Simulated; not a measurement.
# Ta16Cu: the cost of one run

Program: an electronic-structure code. Level of theory: DFT PBE+D3(BJ), scalar-relativistic, plane waves, PAW. These are calculated values, not measurements.

3 further runs of the same task are left out: 3 set aside as unsound or not needed. Runs told in other sessions of the task aren't counted.

## 1. The starting structure

It takes space group Im-3m (No. 229, cubic). The conventional cell has a = 3.285 Å, b = 3.285 Å, c = 3.285 Å, α = 90.00°, β = 90.00°, γ = 90.00°. Around Ta (site symmetry m-3m) lie 8 Ta at 2.84 Å.

As a file:

```xyz
1
Lattice="-1.6425 1.6425 1.6425 1.6425 -1.6425 1.6425 1.6425 1.6425 -1.6425" Properties=species:S:1:pos:R:3 pbc="T T T"
Ta    0.0000    0.0000    0.0000
```

This cell was relaxed beforehand with the same method: volume 17.72 Å³/atom, gap on the mesh none (metal).

## 4. Setting up the map

Atoms count from 1 in the order of the input.

Cu is moved over the surface cell at a fixed height above a rigid substrate; the origin of the map has the adsorbate above Ta13; the height is held at 2.20 Å.

- position of Cu17 along the first surface vector, from above Ta13: 8 values from 0.000 to 0.875, periodic
- position of Cu17 along the second surface vector, from above Ta13: 8 values from 0.000 to 0.875, periodic

Nothing else is relaxed. Points are written as (first, second).

The two vectors of the plane (Å): (3.285, 0.000, 0.000); (0.000, 3.285, 0.000).

(The set-up runs are not shown.)

## 5. Point (2/8, 2/8) of the map's two axes

Input file input.yaml:

```yaml
crystal:
  lattice:
    - [6.5699959905, 0.0, 0.0]
    - [0.0, 6.5699959905, 0.0]
    - [0.0, 0.0, 21.909922904]
  atoms:
    - { symbol: Ta, position: [0.25, 0.25, 0.1825656812] }
    - { symbol: Ta, position: [0.25, 0.75, 0.1825656812] }
    - { symbol: Ta, position: [0.75, 0.25, 0.1825656812] }
    - { symbol: Ta, position: [0.75, 0.75, 0.1825656812] }
    - { symbol: Ta, position: [0.0, 0.0, 0.2575316683] }
    - { symbol: Ta, position: [0.0, 0.5, 0.2575316683] }
    - { symbol: Ta, position: [0.5, 0.0, 0.2575316683] }
    - { symbol: Ta, position: [0.5, 0.5, 0.2575316683] }
    - { symbol: Ta, position: [0.25, 0.25, 0.3326484497] }
    - { symbol: Ta, position: [0.25, 0.75, 0.3326484497] }
    - { symbol: Ta, position: [0.75, 0.25, 0.3326484497] }
    - { symbol: Ta, position: [0.75, 0.75, 0.3326484497] }
    - { symbol: Ta, position: [0.0, 0.0, 0.4020973941] }
    - { symbol: Ta, position: [0.0, 0.5, 0.4020973941] }
    - { symbol: Ta, position: [0.5, 0.0, 0.4020973941] }
    - { symbol: Ta, position: [0.5, 0.5, 0.4020973941] }
    - { symbol: Cu, position: [0.125, 0.125, 0.5025085187] }
basis:
  ecutwfc: 420
kpoints:
  mp_grid: { grid: [4, 4, 1] }
hamiltonian:
  xc: pbe
  pseudopotentials: { kind: paw, paw: { folder: soft_1 } }
  dispersion: d3bj
scf:
  occupations: { method: gaussian, width: 0.1 }
output:
  forces: true
  eigenvalues: true
efield:
  axis: 3
  dipole_correction: true
  ramp_width: 0.04
```

Run with:

```console
$ dft run input.yaml --threads 4 --pin off --max-ram 12288MiB --backend cpu --events-out ev --progress --plain --runs-dir out
```

Q: Estimate wall time and peak memory on 4 threads of Arm Neoverse V1, shared host.

About 53 s, with a peak of 2.5 GiB.
